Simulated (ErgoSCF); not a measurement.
# UBHandH/STO-3G run of NbH4 (SMILES [H][Nb]([H])([H])[H])

What is the vertical ionisation energy of NbH4 at UBHandH/STO-3G? 

The results are computed with ErgoSCF 3.8.

12 further runs of the same task are left out: 12 that didn't finish.

### Step 1. Starting point

NbH4: 5 atoms, total charge 0, spin state doublet. SMILES: `[H][Nb]([H])([H])[H]`. Geometry: a GFN2-xTB relaxation, a rough one for these elements and not checked as a minimum.

Bond lengths: Nb1–H2 1.747 Å, Nb1–H3 1.747 Å, Nb1–H4 1.747 Å, Nb1–H5 1.747 Å. Angles: H2–Nb1–H3 109.5°, H2–Nb1–H4 109.5°, H2–Nb1–H5 109.5°, H3–Nb1–H4 109.5°, H3–Nb1–H5 109.5°, H4–Nb1–H5 109.5°.

### Step 2. The energy at UBHandH/STO-3G

File run.inp:

```
set_nthreads(1)
scf.output_mulliken_pop = 1
basis = "STO-3G"
scf.use_diagonalization = 1
scf.max_number_of_iterations = 150
tmpdir = "."
spin_polarization = 1
XC.type = "Turbo"
molecule_inline Angstrom
Nb    -0.000030    -0.000030    -0.000020
H      0.010320    -0.016840     1.746530
H      1.643250     0.010760    -0.591780
H     -0.831130     1.429120    -0.563590
H     -0.822410    -1.423020    -0.591140
EOF
run "BHandH"
```

The basis set STO-3G is read from a file made from the Basis Set Exchange's data (not shown).

Started as:

```sh
$ ergo run.inp
```

Log:

```text
[...]
INDF Weighted mixed functional:
[...]
INSC Energy   1 =      -3290.39249488138
[...]
INDE E_LUMO =          0.06830609919
[...]
INSC Energy  49 =      -3716.90687429273  ( diff     -0.000000000011823 )
[...]
RESC CONVERGED after  49 iterations.
RESC FINAL ENERGY:      -3716.90687429273
RESC FINAL <S2> =          0.75570921336
[...]
INSC SCF: dipole_moment_x [atomic units] =      -0.00007723
INSC SCF: dipole_moment_y [atomic units] =      -0.00008526
INSC SCF: dipole_moment_z [atomic units] =      -0.00006054
[...]
```

Wall time 47 s (1 thread of Intel Xeon at 2.50GHz (Skylake/Cascade Lake), shared host); peak memory 0.27 GiB.

### Step 3. The singlet cation, same level

File job.ego:

```
set_nthreads(1)
molecule_inline Angstrom
Nb -0.000030 -0.000030 -0.000020
H  0.010320 -0.016840 1.746530
H  1.643250 0.010760 -0.591780
H  -0.831130 1.429120 -0.563590
H  -0.822410 -1.423020 -0.591140
EOF
scf.force_unrestricted = 1
scf.max_number_of_iterations = 150
scf.output_mulliken_pop = 1
charge = 1
tmpdir = "."
basis = "STO-3G"
scf.use_diagonalization = 1
XC.type = "Turbo"
run "BHandH"
```

The basis set STO-3G is read from a file made from the Basis Set Exchange's data (not shown).

Started as:

```sh
$ ergo job.ego
```

Log:

```text
[...]
INDF Weighted mixed functional:
[...]
INSC Energy   1 =      -3237.98189002193
[...]
INDE E_LUMO =         -0.27460431888
[...]
INSC Energy  11 =      -3716.68745970770  ( diff     -0.000000000019099 )
[...]
RESC CONVERGED after  11 iterations.
RESC FINAL ENERGY:      -3716.68745970770
RESC FINAL <S2> =         -0.00000000000
[...]
INSC SCF: dipole_moment_x [atomic units] =      -0.00011551
INSC SCF: dipole_moment_y [atomic units] =      -0.00009601
INSC SCF: dipole_moment_z [atomic units] =      -0.00006284
[...]
```

It took 8.7 s on 1 thread of Intel Xeon at 2.50GHz (Skylake/Cascade Lake), shared host; peak memory 0.27 GiB.

### Step 4. Summary of results

Level: UBHandH/STO-3G.

| quantity | value |
| --- | --- |
| doublet NbH4: total energy | -3716.90687 Eh |
| doublet NbH4: dipole moment | 0.00 D |
| doublet NbH4: ⟨S²⟩ | 0.756 |
| singlet cation: total energy | -3716.68746 Eh |
| vertical ionisation energy (to the singlet cation) | 5.971 eV |

**Reading.** Removing an electron at fixed nuclei costs 5.97 eV (576 kJ/mol). In a minimal basis such a difference can be off by several eV, whatever the method. Relativity is left out (doublet NbH4) although the molecule holds a heavy atom. Relativity is left out (singlet cation) although the molecule holds a heavy atom.
